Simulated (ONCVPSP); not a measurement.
# Molybdenum: generating and testing an ONCV potential

Task: generate the file, and judge it by its errors in other configurations, its logarithmic derivatives, its ghosts and its cutoff.

Program: ONCVPSP 4.0.1.1 (patched build). Reference atom: PBEsol, scalar-relativistic, spherical and spin-unpolarised. All values are calculated.

### Step 1. Starting point

Typed settings, in words:

```json
{
 "element": "molybdenum (Mo, Z = 42)",
 "type": "optimised norm-conserving Vanderbilt (ONCV)",
 "frozen core": "[Ar] 3d10",
 "valence charge": "14",
 "reference configuration": "4s2 4p6 4d5 5s1",
 "partial waves": "4s+5s: rc 2.15 bohr, ncon 4, nbas 8, qcut 6.3 1/bohr, 2 projectors; 4p: rc 1.25 bohr, ncon 4, nbas 9, qcut 6.5 1/bohr, 2 projectors, debl 3.2 Ha; 4d: rc 1.50 bohr, ncon 5, nbas 8, qcut 7.5 1/bohr, 3 projectors, debl 1.3 Ha",
 "local potential": "polynomial inside 0.85 bohr (lpopt 5, dvloc0 1 Ha)",
 "core correction": "polynomial model core, fcfact 0.65"
}
```

The outer shells as boxes (Hund's rule for the drawing; the calculation is spin-unpolarised):

```
[Ar] core
3d [↑↓][↑↓][↑↓][↑↓][↑↓]
4s [↑↓]
4p [↑↓][↑↓][↑↓]
4d [↑ ][↑ ][↑ ][↑ ][↑ ]
5s [↑ ]
```

An earlier all-electron run gives the scale for the radii.

All-electron outer shells of the reference configuration (PBEsol, scalar-relativistic, ld1.x):

| shell | level (eV) | outermost node (bohr) | outermost maximum (bohr) |
| --- | --- | --- | --- |
| 3d | -220.99 | – | 0.32 |
| 4s | -64.30 | 0.51 | 0.99 |
| 4p | -38.46 | 0.52 | 1.06 |
| 5s | -4.12 | 1.34 | 2.93 |
| 4d | -3.77 | 0.53 | 1.38 |
| 5p | -1.01 | 1.54 | 4.05 |

### Step 2. Generation

Input file Mo.dat:

```
# ATOM AND REFERENCE CONFIGURATION
# atsym  z   nc   nv     iexc    psfile
  Mo 42.00    6    4  -116133      upf
#
#   n    l    f
    1    0    2.00
    2    0    2.00
    2    1    6.00
    3    0    2.00
    3    1    6.00
    3    2   10.00
    4    0    2.00
    4    1    6.00
    4    2    5.00
    5    0    1.00
#
# PSEUDOPOTENTIAL AND OPTIMIZATION
# lmax
    2
#
#   l,   rc,      ep,       ncon, nbas, qcut
    0    2.15    0.00    4    8    6.30
    1    1.25    0.00    4    9    6.50
    2    1.50    0.00    5    8    7.50
#
# LOCAL POTENTIAL
# lloc, lpopt,  rc(5),   dvloc0
    4    5    0.85    1.00
#
# VANDERBILT-KLEINMAN-BYLANDER PROJECTORs
# l, nproj, debl
    0    2    1.80
    1    2    3.20
    2    3    1.30
#
# MODEL CORE CHARGE
# icmod, fcfact, rcfact
    1    0.65    0.00
#
# LOG DERIVATIVE ANALYSIS
# epsh1, epsh2, depsh
   -4.00    5.00    0.02
#
# OUTPUT GRID
# rlmax, drl
    6.00    0.01
#
# TEST CONFIGURATIONS
# ncnf
    4
# nvcnf
#   n    l    f
    4
    4    0    2.00
    4    1    6.00
    4    2    5.00
    5    0    0.00
#
    4
    4    0    2.00
    4    1    6.00
    4    2    4.00
    5    0    0.00
#
    4
    4    0    2.00
    4    1    6.00
    4    2    3.00
    5    0    0.00
#
    4
    4    0    2.00
    4    1    6.00
    4    2    5.50
    5    0    0.50
#
```

Started as:

```console
$ oncvpsp.x < Mo.dat > Mo.out
```

Output in Mo.out (without the consistency checks and plot data):

```text
ONCVPSP  (Optimized Norm-Conservinng Vanderbilt PSeudopotential)
scalar-relativistic version 4.0.1.1, modified

#   n    l    f        energy (Ha)
    1    0    2.00    -7.2801410E+02
    2    0    2.00    -1.0282691E+02
    2    1    6.00    -9.1944071E+01
    3    0    2.00    -1.7492438E+01
    3    1    6.00    -1.3926851E+01
    3    2   10.00    -8.1210465E+00
    4    0    2.00    -2.3630637E+00
    4    1    6.00    -1.4132344E+00
    4    2    5.00    -1.3851641E-01
    5    0    1.00    -1.5137819E-01

Reference configufation results
  iterations    26
  all-electron total energy (Ha)   -4.04643743D+03

Begin loop to  construct optimized pseudo wave functions
and semi-local pseudopoentials for all angular momenta

Calculating optimized projector #   1

 for l=   0

    Fraction of norm inside rc  0.986545
    Optimizing pswf for qcut=   6.31 a_B^-1,  ecut=  19.90 Ha
    Residual kinetic energy error=  1.05D-07 Ha

    Energy error per electron        Cutoff
         Ha          eV             Ha
         0.01000     0.27211        4.42
         0.00100     0.02721       10.04
         0.00010     0.00272       13.62
         0.00001     0.00027       16.10

Calculating optimized projector #   2

 for l=   0

    Fraction of norm inside rc  0.112452
    Optimizing pswf for qcut=   6.31 a_B^-1,  ecut=  19.90 Ha
    Residual kinetic energy error=  6.17D-07 Ha

    Energy error per electron        Cutoff
         Ha          eV             Ha
         0.01000     0.27211        3.62
         0.00100     0.02721        9.91
         0.00010     0.00272       14.16
         0.00001     0.00027       16.97

   Wellstate for l =  1  n =  6
     eigenvalue =   1.7868
     asymptotic potential =   2.2868
     half-point radius =  3.5010

Calculating optimized projector #   1

 for l=   1

    Fraction of norm inside rc  0.559420
    Optimizing pswf for qcut=   6.49 a_B^-1,  ecut=  21.06 Ha
    Residual kinetic energy error=  3.15D-03 Ha

    Energy error per electron        Cutoff
         Ha          eV             Ha
         0.01000     0.27211       14.11
         0.00100     0.02721       55.96
         0.00010     0.00272      164.74
         0.00001     0.00027      189.51

Calculating optimized projector #   2

 for l=   1

    Fraction of norm inside rc  0.059219
    Optimizing pswf for qcut=   6.49 a_B^-1,  ecut=  21.06 Ha
    Residual kinetic energy error=  1.58D-03 Ha

    Energy error per electron        Cutoff
         Ha          eV             Ha
         0.01000     0.27211        9.24
         0.00100     0.02721       22.98
         0.00010     0.00272       65.64
         0.00001     0.00027      160.86

   Wellstate for l =  2  n =  5
     eigenvalue =   1.1615
     asymptotic potential =   1.6615
     half-point radius =  3.2091

   Wellstate for l =  2  n =  6
     eigenvalue =   2.4615
     asymptotic potential =   2.9615
     half-point radius =  3.5476

Calculating optimized projector #   1

 for l=   2

    Fraction of norm inside rc  0.363669
    Optimizing pswf for qcut=   7.50 a_B^-1,  ecut=  28.16 Ha
    Residual kinetic energy error=  3.90D-05 Ha

    Energy error per electron        Cutoff
         Ha          eV             Ha
         0.01000     0.27211       15.24
         0.00100     0.02721       21.03
         0.00010     0.00272       26.10
         0.00001     0.00027       42.85

Calculating optimized projector #   2

 for l=   2

    Fraction of norm inside rc  0.179742
    Optimizing pswf for qcut=   7.50 a_B^-1,  ecut=  28.16 Ha
    Residual kinetic energy error=  2.03D-04 Ha

    Energy error per electron        Cutoff
         Ha          eV             Ha
         0.01000     0.27211       16.41
         0.00100     0.02721       23.10
         0.00010     0.00272       31.19
         0.00001     0.00027      110.23

Calculating optimized projector #   3

 for l=   2

    Fraction of norm inside rc  0.095833
    Optimizing pswf for qcut=   7.50 a_B^-1,  ecut=  28.16 Ha
    Residual kinetic energy error=  7.23D-04 Ha

    Energy error per electron        Cutoff
         Ha          eV             Ha
         0.01000     0.27211       17.16
         0.00100     0.02721       25.20
         0.00010     0.00272      130.12
         0.00001     0.00027      162.38

Construct Vanderbilt / Kleinmman-Bylander projectors

B matrix Hermiticity error, ll=   0
   1   2    1.8596E-04

  Orthonormal projector coefficients  1.3868E+01  1.4016E+00

B matrix Hermiticity error, ll=   1
   1   2   -3.7181E-04

  Orthonormal projector coefficients  1.2930E+01  2.4348E+00

B matrix Hermiticity error, ll=   2
   1   2    1.2581E-04
   1   3   -2.1302E-04
   2   3    9.5370E-05

  Orthonormal projector coefficients -5.6349E+01  5.2131E+00  1.0971E+00

Model core correction analysis
  based on d2Exc/dn_idn_j

d2excae - all-electron derivatives

   -3.329344D-02   -2.946671D-02   -1.452383D-02   -1.534696D-03
   -2.949080D-02   -2.759947D-02   -1.551003D-02   -1.446557D-03
   -1.474279D-02   -1.585004D-02   -1.247380D-02   -1.403807D-03
   -1.793177D-03   -1.931200D-03   -2.165459D-03   -6.023908D-04

d2excps - pseudofunction derivatives with no core correction

   -4.689124D-02   -3.254923D-02   -1.499591D-02   -2.733816D-03
   -3.257359D-02   -3.093604D-02   -1.690175D-02   -1.649703D-03
   -1.521471D-02   -1.724180D-02   -1.301366D-02   -1.451207D-03
   -2.993377D-03   -2.134341D-03   -2.212901D-03   -6.915850D-04

rms 2nd derivative error    3.730135E-03

Polynomial model core charge

d2excps - pseudofunction derivatives with core correction

   -2.777935D-02   -2.614009D-02   -1.334492D-02   -1.268879D-03
   -2.616376D-02   -2.813569D-02   -1.616224D-02   -1.175774D-03
   -1.356365D-02   -1.650223D-02   -1.283669D-02   -1.327419D-03
   -1.527290D-03   -1.660344D-03   -2.089052D-03   -5.791785D-04

rms 2nd derivative error    1.885655E-03

Pseudoatom total energy  -68.588740

Diagnostic tests using Vanderbilt-Kleinman-Bylander pseudopotentials
  1 or more projectors used as specified by nproj input data

   l    rcore       rmatch      e in        delta e   norm test  slope test

   0   2.1579118   2.2234307  -2.3630637   0.0000008   1.0001269   1.0001088
   0   2.1579118   2.2234307  -0.1513782   0.0000004   1.0000415   1.0000409

   1   1.2520378   1.2900524  -1.4132344  -0.0000201   1.0001208   1.0001584
   1   1.2520378   1.2900524   1.7867656   0.0000025   1.0004607   1.0004607

   2   1.5071443   1.5529045  -0.1385164   0.0000065   1.0000651   1.0000851
   2   1.5071443   1.5529045   1.1614836   0.0000074   1.0002343   1.0002343
   2   1.5071443   1.5529045   2.4614836   0.0000098   1.0003216   1.0003216

 Testing for bound ghosts
   n   l    E NL Schr. Eq   E Basis Diag.   E Cutoff

   1   0       -2.363063       -2.363060     57.03
   2   0       -0.151378       -0.132660     57.03

   2   1       -1.413255       -1.411812    251.62

       2                       -2.583772    194.67  WARNING - GHOST(-)
   3   2       -0.138510       -0.118863    194.67

 Testing for highly-localized positive-energy ghosts
       l    <radius>/rc     E Basis Diag.   E Cutoff

       0        0.164584        0.050305     57.03  WARNING - GHOST(+)

       1        0.994451       12.228211    251.62  WARNING - GHOST(+)

       2        0.719432       87.284795    194.67  WARNING - GHOST(+)

Test configuration 0

   n   l     f        eae           eps        diff
   1   0  2.0000 -728.01409776
   2   0  2.0000 -102.82691458
   2   1  6.0000  -91.94407071
   3   0  2.0000  -17.49243758
   3   1  6.0000  -13.92685075
   3   2 10.0000   -8.12104653
   4   0  2.0000   -2.36306370   -2.36306287    8.33D-07
   4   1  6.0000   -1.41323439   -1.41325451   -2.01D-05
   4   2  5.0000   -0.13851641   -0.13850992    6.49D-06
   5   0  1.0000   -0.15137819   -0.15137776    4.31D-07

    Total energies and differences
      AE_ref= -4.04643743D+03  AE_tst= -4.04643743D+03  dif=  0.00D+00
      PS_ref= -6.85887398D+01  PS_tst= -6.85887398D+01  dif=  2.84D-14
      PSP excitation error= -2.84D-14

Test configuration 1

   n   l     f        eae           eps        diff
   1   0  2.0000 -728.26218651
   2   0  2.0000 -103.07097337
   2   1  6.0000  -92.18839554
   3   0  2.0000  -17.73761717
   3   1  6.0000  -14.17201269
   3   2 10.0000   -8.36588715
   4   0  2.0000   -2.61121366   -2.61263367   -1.42D-03
   4   1  6.0000   -1.66278822   -1.66321028   -4.22D-04
   4   2  5.0000   -0.38273198   -0.38269226    3.97D-05

    Total energies and differences
      AE_ref= -4.04643743D+03  AE_tst= -4.04618367D+03  dif=  2.54D-01
      PS_ref= -6.85887398D+01  PS_tst= -6.83348743D+01  dif=  2.54D-01
      PSP excitation error= -1.13D-04

Test configuration 2

   n   l     f        eae           eps        diff
   1   0  2.0000 -728.69763070
   2   0  2.0000 -103.51078063
   2   1  6.0000  -92.62786221
   3   0  2.0000  -18.17523779
   3   1  6.0000  -14.60962477
   3   2 10.0000   -8.80393089
   4   0  2.0000   -3.03861187   -3.03986581   -1.25D-03
   4   1  6.0000   -2.08379263   -2.08401471   -2.22D-04
   4   2  4.0000   -0.76489285   -0.76486603    2.68D-05

    Total energies and differences
      AE_ref= -4.04643743D+03  AE_tst= -4.04561569D+03  dif=  8.22D-01
      PS_ref= -6.85887398D+01  PS_tst= -6.77669280D+01  dif=  8.22D-01
      PSP excitation error= -8.05D-05

Test configuration 3

psatom: WARNING lschvkbb convergence error n,l,iter=   2   0  43
ea(ii),et,emin,emax -7.641283E-01 -8.405411E-01 -8.405411E-01 -8.405411E-01
run_config: WARNING for fully non-local PS atom, stg. 1
 WARNING no output for configuration 4

Test configuration 4

   n   l     f        eae           eps        diff
   1   0  2.0000 -727.97179903
   2   0  2.0000 -102.78156881
   2   1  6.0000  -91.89895471
   3   0  2.0000  -17.44763028
   3   1  6.0000  -13.88203089
   3   2 10.0000   -8.07600175
   4   0  2.0000   -2.32053008   -2.32147520   -9.45D-04
   4   1  6.0000   -1.37275180   -1.37302025   -2.68D-04
   4   2  5.5000   -0.10949767   -0.10945934    3.83D-05
   5   0  0.5000   -0.13846353   -0.13853384   -7.03D-05

    Total energies and differences
      AE_ref= -4.04643743D+03  AE_tst= -4.04642689D+03  dif=  1.05D-02
      PS_ref= -6.85887398D+01  PS_tst= -6.85781379D+01  dif=  1.06D-02
      PSP excitation error= -6.39D-05
```

It took 4 s on 1 thread of Intel Xeon 6975P-C, shared host.

Partial waves on a coarse radial grid (AE all-electron, PS pseudo):

| r (bohr) | 4s AE | 4s PS |
| --- | --- | --- |
| 0.108 | 0.3800 | 0.1749 |
| 0.215 | -0.2470 | 0.3426 |
| 0.322 | -0.5976 | 0.4995 |
| 0.430 | -0.3591 | 0.6417 |
| 0.538 | 0.1116 | 0.7625 |
| 0.645 | 0.5509 | 0.8570 |
| 0.752 | 0.8640 | 0.9232 |
| 0.860 | 1.0416 | 0.9595 |
| 0.968 | 1.1032 | 0.9651 |
| 1.075 | 1.0829 | 0.9425 |
| 1.182 | 1.0119 | 0.8956 |
| 1.290 | 0.9125 | 0.8289 |
| 1.398 | 0.8022 | 0.7489 |
| 1.505 | 0.6930 | 0.6626 |
| 1.612 | 0.5902 | 0.5751 |
| 1.720 | 0.4963 | 0.4900 |
| 1.828 | 0.4136 | 0.4115 |
| 1.935 | 0.3428 | 0.3424 |
| 2.042 | 0.2826 | 0.2825 |
| 2.150 | 0.2314 | 0.2314 |
| 2.258 | 0.1888 | 0.1887 |
| 2.365 | 0.1538 | 0.1537 |
| 2.472 | 0.1249 | 0.1249 |
| 2.580 | 0.1011 | 0.1010 |
| 2.688 | 0.0816 | 0.0816 |
| 2.795 | 0.0659 | 0.0659 |

Densities times 4π (e/bohr³); a dash where the program caps the true core:

| r (bohr) | pseudo valence | true core | model core |
| --- | --- | --- | --- |
| 0.108 | 5.7 | – | 204.6 |
| 0.322 | 7.213 | – | 164.2 |
| 0.538 | 9.54 | 91.19 | 69.07 |
| 0.752 | 11.03 | 11.84 | 11.84 |
| 0.968 | 10.13 | 1.391 | 1.391 |
| 1.182 | 7.236 | 0.1693 | 0.1693 |
| 1.398 | 4.268 | 0.02107 | 0.02107 |
| 1.612 | 2.387 | 0.002788 | 0.002788 |
| 1.828 | 1.333 | 0.0003762 | 0.0003762 |
| 2.042 | 0.7797 | 5.338e-05 | 5.338e-05 |
| 2.258 | 0.4802 | 7.622e-06 | 7.622e-06 |
| 2.472 | 0.3138 | 1.128e-06 | 1.128e-06 |
| 2.688 | 0.2138 | 2e-07 | 2e-07 |

### Step 3. Transferability, from the output's test configurations

1 test gave no usable energy difference (4s2 4p6 4d3 5s0).

Excitation and ionisation energies from 4s2 4p6 4d5 5s1, with the error of the potential.

```tsv
valence configuration	charge	ΔE all-electron (eV)	error AE − PS (meV)
4s2 4p6 4d5 5s0	+1	6.905	-3.1
4s2 4p6 4d4 5s0	+2	22.360	-2.2
4s2 4p6 4d5.5 5s0.5	0	0.287	-1.7
```

### Step 4. Logarithmic derivatives

Taken from the files of the generation run. The phase is arctan(r·R′/R) of the radial function R, unwrapped, with energies in Ha. A pole is an energy at which the radial function vanishes at the test radius. The pseudo phase is shifted by a multiple of π to meet the all-electron one at the reference energy. Levels narrower than the energy grid can be missing from the poles. The last column is the largest difference on the grid between −0.5 and +0.5 Ha.

```tsv
channel	radius (bohr)	reference (Ha)	poles AE	poles PS	window around the reference with phases within 0.05 rad (Ha)	largest difference near zero (rad)
s	2.18	-0.15	-2.27, 2.81	-2.27, 0.05, 2.86	below 0.0	3.134
p	1.27	-1.41	2.15	2.15	the whole range	0.000
d	1.53	-0.14	2.17	-2.60, 2.17	above -2.6	0.000
```

Phases (rad) along the scan:

| E (Ha) | s AE | s PS | d AE | d PS |
| --- | --- | --- | --- | --- |
| -3.98 | 1.338 | 1.338 | 1.230 | 4.370 |
| -3.50 | 1.303 | 1.303 | 1.191 | 4.331 |
| -3.02 | 1.229 | 1.229 | 1.139 | 4.278 |
| -2.54 | 0.490 | 0.490 | 1.062 | 1.072 |
| -2.06 | -1.725 | -1.725 | 0.943 | 0.944 |
| -1.58 | -1.859 | -1.859 | 0.732 | 0.733 |
| -1.10 | -1.983 | -1.983 | 0.325 | 0.325 |
| -0.62 | -2.204 | -2.205 | -0.338 | -0.338 |
| -0.14 | -2.780 | -2.780 | -0.891 | -0.891 |
| 0.34 | -3.808 | -6.942 | -1.187 | -1.187 |
| 0.82 | -4.301 | -7.438 | -1.349 | -1.349 |
| 1.30 | -4.493 | -7.631 | -1.451 | -1.451 |
| 1.78 | -4.593 | -7.731 | -1.523 | -1.523 |
| 2.26 | -4.657 | -7.795 | -1.581 | -1.581 |
| 2.74 | -4.706 | -7.843 | -1.633 | -1.633 |
| 3.22 | -4.749 | -7.886 | -1.684 | -1.684 |
| 3.70 | -4.793 | -7.929 | -1.740 | -1.740 |
| 4.18 | -4.846 | -7.980 | -1.809 | -1.809 |
| 4.66 | -4.924 | -8.055 | -1.904 | -1.904 |

### Step 5. Plane-wave cutoff and ghosts

Read off the output, the cutoffs (Ha) at which the residual kinetic energy of the hardest occupied pseudo-wave falls to 1 and 0.1 mHa per electron: 56 Ha and 165 Ha.

The program's own ghost test: GHOST(-) flagged for d at -70.3 eV; GHOST(+) flagged for s at 1.37 eV, p at 332.7 eV, d at 2375.1 eV.

Cutoff (Ha) at which the first wave of each channel reaches a given error (Ha per electron):

| error | s | p | d |
| --- | --- | --- | --- |
| 1.0e-02 | 4.4 | 14.1 | 15.2 |
| 3.2e-03 | 5.6 | 21.0 | 18.2 |
| 1.0e-03 | 10.0 | 56.0 | 21.0 |
| 3.2e-04 | 12.1 | 140.8 | 23.6 |
| 1.0e-04 | 13.6 | 164.7 | 26.1 |
| 3.2e-05 | 15.1 | 177.0 | 29.0 |
| 1.0e-05 | 16.1 | 189.5 | 42.8 |

### Step 6. Results

| quantity | value |
| --- | --- |
| cutoffs for 1 and 0.1 mHa per electron, occupied waves | 56 Ha and 165 Ha |
| bound ghosts | d at -70.31 eV |
| GHOST(+) flags | s at 1 eV, p at 333 eV, d at 2375 eV |
| largest test error (AE − PS) | -3.1 meV, for 4s2 4p6 4d5 5s0 (1 test unsolved) |
| largest phase difference near zero energy, channels read | 3.134 rad |
| rms error of d²Exc/dn², without and with the model core | 3.73 and 1.89 mHa |

What this shows: It has a bound ghost (d), a state that the atom doesn't have, and that rules the file out. By total energies transferability is very good where solved: the largest error is 3.1 meV on 6.9 eV, for 4s2 4p6 4d5 5s0. Atomic tests can pass in spite of a ghost, since they solve only for the levels asked. Of the tests 1 gave no usable energy difference, which is a warning in itself. The potential is hard: the looser tolerance needs 56 Ha. The tighter tolerance needs 165 Ha, and converged work needs a cutoff nearer that. At the looser tolerance the 4p wave is the slowest; 4d needs 21 Ha. Of the channels read, s scatters worst near zero energy, by up to 3.13 rad (at the energies tabulated). A step near π is an extra or missing state, not a misfit of shape. The pseudo curves have poles with no partner nearby in the atom's: s at 0.05 Ha, d at -2.60 Ha. At positive energy that is a spurious or a displaced resonance. The program also flags highly localised states, GHOST(+) (s, p, d). All of this concerns the isolated atom, not yet a solid.
